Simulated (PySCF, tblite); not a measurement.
# C5H5FSe: geometry, infrared bands and NMR shifts

Wanted: the infrared bands and NMR shifts of C5H5FSe (`C=C1[Se]C(C)=C1F`), by calculation.

Computed with tblite 0.8.0 and PySCF 2.14.0, with density-fitted response routines of our own, on a single molecule in the gas phase. Atoms are numbered from 0 throughout.

## 1. The molecule as given

12 atoms, charge 0, multiplicity 1; geometry from: force field or distance geometry start.

Bonds of the start (Å): C0–C1 1.35, C1–Se2 1.89, Se2–C3 1.91, C3–C4 1.51, C3–C5 1.29, C5–F6 1.38, C5–C1 1.42, C0–H7 1.09, C0–H8 1.07, C4–H9 1.10, C4–H10 1.09, C4–H11 1.11.

## 2. Geometry optimisation with GFN2-xTB

What the job is given:

```
{"job": {"kind": "relax", "xc": "GFN2-xTB", "basis": "xTB"}, "charge": 0, "multiplicity": 1}
C      2.620000    -0.035500     0.186400
C      1.291400    -0.239400     0.060700
Se     0.305600    -1.836100    -0.154700
C     -0.763800    -0.250800    -0.089800
C     -2.261600    -0.096600    -0.167000
C      0.167200     0.633600     0.071600
F      0.092600     2.007200     0.198200
H      3.225600    -0.935800     0.147200
H      3.049000     0.941600     0.315600
H     -2.704300    -1.053700     0.147000
H     -2.574700     0.720900     0.488600
H     -2.446100     0.143800    -1.229900
```

Command:

```
$ OMP_NUM_THREADS=1 python probes_run.py task.json out
```

This one command runs all jobs of the session in turn.

The program printed:

```text
step      E/eV     max force
  0    -573.33277    4.523
  1    -573.43318    3.616
  2    -573.60608    0.772
  3    -573.63287    0.859
  4    -573.66155    0.559
  5    -573.69831    0.494
  6    -573.71718    0.452
  7    -573.73266    0.291
  8    -573.73844    0.223
  9    -573.74168    0.150
 10    -573.74335    0.149
 11    -573.74446    0.103
 12    -573.74516    0.073
 13    -573.74573    0.072
 14    -573.74618    0.063
 15    -573.74663    0.069
 16    -573.74714    0.079
 17    -573.74770    0.065
 18    -573.74819    0.054
 19    -573.74857    0.044
 20    -573.74889    0.054
 21    -573.74915    0.051
 22    -573.74930    0.028
 23    -573.74938    0.029
 24    -573.74946    0.031
 25    -573.74958    0.037
 26    -573.74976    0.045
 27    -573.74996    0.040
 28    -573.75018    0.039
 29    -573.75042    0.052
 30    -573.75070    0.068
 31    -573.75101    0.056
 32    -573.75127    0.036
 33    -573.75149    0.036
 34    -573.75171    0.061
 35    -573.75198    0.070
 36    -573.75225    0.056
 37    -573.75255    0.054
 38    -573.75291    0.071
 39    -573.75339    0.078
 40    -573.75401    0.080
 41    -573.75467    0.062
 42    -573.75523    0.060
 43    -573.75569    0.068
 44    -573.75616    0.093
 45    -573.75634    0.136
 46    -573.75714    0.121
 47    -573.75781    0.096
 48    -573.75934    0.078
 49    -573.76018    0.106
 50    -573.76095    0.100
 51    -573.76162    0.090
 52    -573.76219    0.072
 53    -573.76361    0.100
 54    -573.76433    0.080
 55    -573.76505    0.065
 56    -573.76540    0.057
 57    -573.76571    0.036
 58    -573.76590    0.026
 59    -573.76596    0.024
 60    -573.76599    0.014
 61    -573.76602    0.013
 62    -573.76607    0.014
 63    -573.76610    0.015
 64    -573.76613    0.015
 65    -573.76616    0.014
 66    -573.76619    0.011
 67    -573.76622    0.008
```

Along the way: (not every step is listed)

```csv
step,energy from step 0 (eV),largest force (eV/Å)
0,0.0000,4.5231
1,-0.1004,3.6165
2,-0.2733,0.7721
3,-0.3001,0.8586
4,-0.3288,0.5590
5,-0.3655,0.4937
6,-0.3844,0.4521
7,-0.3999,0.2910
8,-0.4057,0.2234
13,-0.4130,0.0719
18,-0.4154,0.0542
23,-0.4166,0.0295
28,-0.4174,0.0395
33,-0.4187,0.0364
38,-0.4201,0.0708
43,-0.4229,0.0675
48,-0.4266,0.0777
53,-0.4308,0.0996
58,-0.4331,0.0258
62,-0.4333,0.0140
63,-0.4333,0.0146
64,-0.4334,0.0152
65,-0.4334,0.0140
66,-0.4334,0.0108
67,-0.4334,0.0083
```

Close pairs (by a distance rule), those that changed most:

```csv
bond,before (Å),after (Å),change (Å)
C1–Se2,1.889,1.960,+0.071
Se2–C3,1.913,1.961,+0.048
C3–C5,1.294,1.340,+0.046
C5–F6,1.381,1.342,-0.039
C3–C4,1.508,1.474,-0.034
C0–C1,1.350,1.319,-0.031
C1–C5,1.423,1.451,+0.028
C4–H11,1.105,1.090,-0.015
```

The next job starts from the end point, and lists it.

## 3. Vibrational analysis with GFN2-xTB

What the job is given:

```
{"job": {"kind": "ir", "xc": "GFN2-xTB", "basis": "xTB"}, "charge": 0, "multiplicity": 1}
C      2.673194    -0.043527     0.187532
C      1.375883    -0.236552     0.052054
Se     0.299940    -1.803056    -0.428233
C     -0.833145    -0.232594    -0.117142
C     -2.297216    -0.086793    -0.204629
C      0.187071     0.586415     0.173552
F      0.160080     1.887169     0.504248
H      3.385589    -0.835452     0.033596
H      3.060854     0.925709     0.459358
H     -2.789011    -0.765056     0.493235
H     -2.580301     0.938127     0.029161
H     -2.641740    -0.335075    -1.208759
```

The program printed:

```text
mode    cm-1     km/mol
  1      94.2      2.51
  2     105.9      2.37
  3     195.1      1.15
  4     217.1      2.55
  5     255.8      0.10
  6     312.4      1.96
  7     355.9      2.32
  8     399.1      9.09
  9     516.9      3.22
 10     554.3      0.40
 11     582.8      0.44
 12     671.5      0.01
 13     772.4     30.57
 14     877.6     34.81
 15    1002.8     15.92
 16    1014.0      5.36
 17    1050.0    130.03
 18    1095.7     45.66
 19    1239.4     62.91
 20    1376.0      8.05
 21    1385.3     14.61
 22    1440.6     11.56
 23    1454.8      7.67
 24    1663.2     50.59
 25    1723.3     51.94
 26    2993.0      8.54
 27    3007.3      6.09
 28    3025.2      9.25
 29    3084.5      1.82
 30    3126.5      6.35
```

The strongest bands and the atoms that carry them (share of the mass-weighted mode):

```csv
cm⁻¹,km/mol,atoms
772,30.6,"F6 32 %, C3 21 %, C1 11 %"
878,34.8,"H7 42 %, H8 35 %, C0 23 %"
1003,15.9,"H7 24 %, H8 18 %, C0 17 %, C5 13 %"
1050,130.0,"H10 22 %, C4 15 %, H9 11 %, H11 11 %"
1096,45.7,"C3 32 %, C5 19 %, C4 19 %, H10 13 %"
1239,62.9,"C5 57 %, C3 12 %"
1663,50.6,"C3 33 %, C5 32 %, C1 18 %, C0 12 %"
1723,51.9,"C1 40 %, C0 25 %, C3 18 %, C5 14 %"
```

## 4. Shielding tensors: PBE0/pcSseg-1

Same as in step 3 but for these lines:

```diff
@@ -1,2 +1,2 @@
-{"job": {"kind": "ir", "xc": "GFN2-xTB", "basis": "xTB"}, "charge": 0, "multiplicity": 1}
+{"job": {"kind": "nmr", "xc": "PBE0", "basis": "pcSseg-1"}, "charge": 0, "multiplicity": 1}
 C      2.673194    -0.043527     0.187532
```

Method: GIAO PBE0/pcSseg-1 NMR shielding, non-relativistic, gas phase.

The program printed:

```text
coarse grid: 50896 points
cycle   1  E = -2693.9145652717  dE =  7.796e-02  |g| = 7.978e-01  |ddm| = 3.626e+00
cycle   2  E = -2693.8843887235  dE =  3.018e-02  |g| = 7.446e-01  |ddm| = 8.866e-01
cycle   3  E = -2693.9538347662  dE = -6.945e-02  |g| = 2.454e-01  |ddm| = 7.207e-01
cycle   4  E = -2693.9646535168  dE = -1.082e-02  |g| = 7.820e-02  |ddm| = 2.492e-01
cycle   5  E = -2693.9659337173  dE = -1.280e-03  |g| = 2.133e-02  |ddm| = 8.037e-02
cycle   6  E = -2693.9660430413  dE = -1.093e-04  |g| = 5.695e-03  |ddm| = 2.153e-02
cycle   7  E = -2693.9660501534  dE = -7.112e-06  |g| = 2.099e-03  |ddm| = 6.819e-03
final grid: 107584 points
cycle   8  E = -2693.9660510382  dE =  3.137e-06  |g| = 4.035e-03  |ddm| = 6.342e-03
cycle   9  E = -2693.9660382515  dE =  1.279e-05  |g| = 8.070e-03  |ddm| = 1.181e-02
cycle  10  E = -2693.9660553609  dE = -1.711e-05  |g| = 4.261e-04  |ddm| = 7.723e-03
cycle  11  E = -2693.9660554062  dE = -4.528e-08  |g| = 8.055e-05  |ddm| = 4.056e-04
cycle  12  E = -2693.9660554075  dE = -1.296e-09  |g| = 2.587e-05  |ddm| = 8.807e-05
cycle  13  E = -2693.9660554076  dE = -1.428e-10  |g| = 1.828e-06  |ddm| = 2.139e-05
converged SCF energy = -2693.9660554076

GIAO shielding tensors (ppm)
atom      isotropic    diamagn.    paramagn.     s11        s22        s33       span
  0 C       72.715     252.191    -179.476    -25.739     75.142    168.742    194.481
  1 C       36.580     261.954    -225.374    -56.818     52.788    113.769    170.587
  2 Se    1283.970    2997.363   -1713.393    352.089   1627.522   1872.299   1520.210
  3 C       46.417     262.274    -215.856    -30.626     65.970    103.909    134.535
  4 C      169.614     244.969     -75.356    150.364    172.165    186.312     35.948
  5 C       48.323     246.767    -198.444    -17.033     73.485     88.517    105.550
  6 F      267.524     475.233    -207.709    147.669    298.347    356.555    208.886
  7 H       26.505      28.852      -2.347     23.445     24.287     31.783      8.338
  8 H       25.564      29.678      -4.114     22.572     24.013     30.106      7.534
  9 H       29.511      27.217       2.294     24.634     27.676     36.223     11.589
 10 H       28.797      28.153       0.644     24.118     27.669     34.604     10.486
 11 H       29.515      27.261       2.253     24.624     27.721     36.198     11.574
```

Run time: 38 s. Hardware: 1 thread of Arm Neoverse N1, shared host; peak memory 0.77 GiB.

The references, computed at this level on geometries of the same kind, shield at (ppm): 1H TMS 31.72, 13C TMS 186.9, 19F CFCl3 170.9, 77Se Me2Se 1758. Their shielding less the atom's gives the shift. The references are single molecules in the gas phase, so shifts against H2O, NH3, PH3, H3PO4 or CFCl3 are not on the usual liquid scales and can be off by tens of ppm. Atoms listed in one row are averaged.

```csv
atoms,environment,σ (ppm),δ (ppm)
C1,fully substituted alkene carbon,36.6,150.3
C3,fully substituted alkene carbon,46.4,140.5
C5,fully substituted alkene carbon,48.3,138.6
C0,terminal =CH2 carbon,72.7,114.2
C4,allylic methyl carbon,169.6,17.3
H8,hydrogen on a terminal =CH2 carbon,25.56,6.15
H7,hydrogen on a terminal =CH2 carbon,26.50,5.21
"H9, H10, H11",hydrogen on an allylic methyl carbon,29.27,2.44
Se2,"selenium bonded to 2 C, in a 4-membered ring",1284,474
F6,vinylic fluorine,267.5,-96.6
```

Charges from the same density, by scheme (e):

```csv
atoms,Mulliken,IAO,Hirshfeld,ESP fit
C0,-0.03,-0.32,-0.10,-0.38
C1,-0.35,-0.10,-0.04,-0.20
Se2,0.07,0.17,0.03,0.02
C3,-0.42,-0.12,-0.03,-0.24
C4,-0.11,-0.43,-0.11,-0.24
C5,0.43,0.23,0.05,0.36
F6,-0.26,-0.26,-0.08,-0.14
```

Mayer bond orders: C0–C1 1.93, C1–Se2 0.97, Se2–C3 0.99, C3–C4 1.09, C3–C5 1.60, C5–F6 0.99, C5–C1 1.00.

Ring of atoms C1, Se2, C3, C5: NICS(0) -10.1, NICS(1) -3.1, NICS(1)zz 2.6 ppm (means of both faces).

## 5. Outcome

| quantity | value |
| --- | --- |
| strongest single infrared mode (GFN2-xTB) | 1050 cm⁻¹, 130 km/mol |
| zero-point energy (GFN2-xTB) | 50.9 kcal/mol |
| 13C shifts against TMS (PBE0/pcSseg-1) | 150.3, 140.5, 138.6, 114.2, 17.3 ppm |
| 1H shifts against TMS (PBE0/pcSseg-1, means over atoms taken as alike) | 6.15, 5.21, 2.44 ppm |
| 77Se shifts against Me2Se (PBE0/pcSseg-1) | 474 ppm |
| 19F shifts against CFCl3 (PBE0/pcSseg-1) | -96.6 ppm |

In words: Over 67 steps the energy fell by 0.433 eV; of the close pairs, C1–Se2 changed most, 1.889 to 1.960 Å. No mode is imaginary among the 30: a minimum at this level. The strongest single mode, at 1050 cm⁻¹, has its largest shares on H10, C4, H9 and H11 (the list is cut at 4 atoms). Unscaled tight-binding wavenumbers are off by several per cent, some by more. Its intensities can rank the bands wrongly. At PBE0/pcSseg-1: The largest span, 1520 ppm, is at Se2, where the paramagnetic term is -1713 ppm. Spin-orbit coupling is left out, which matters for shieldings and couplings at and beside the heavy atoms.
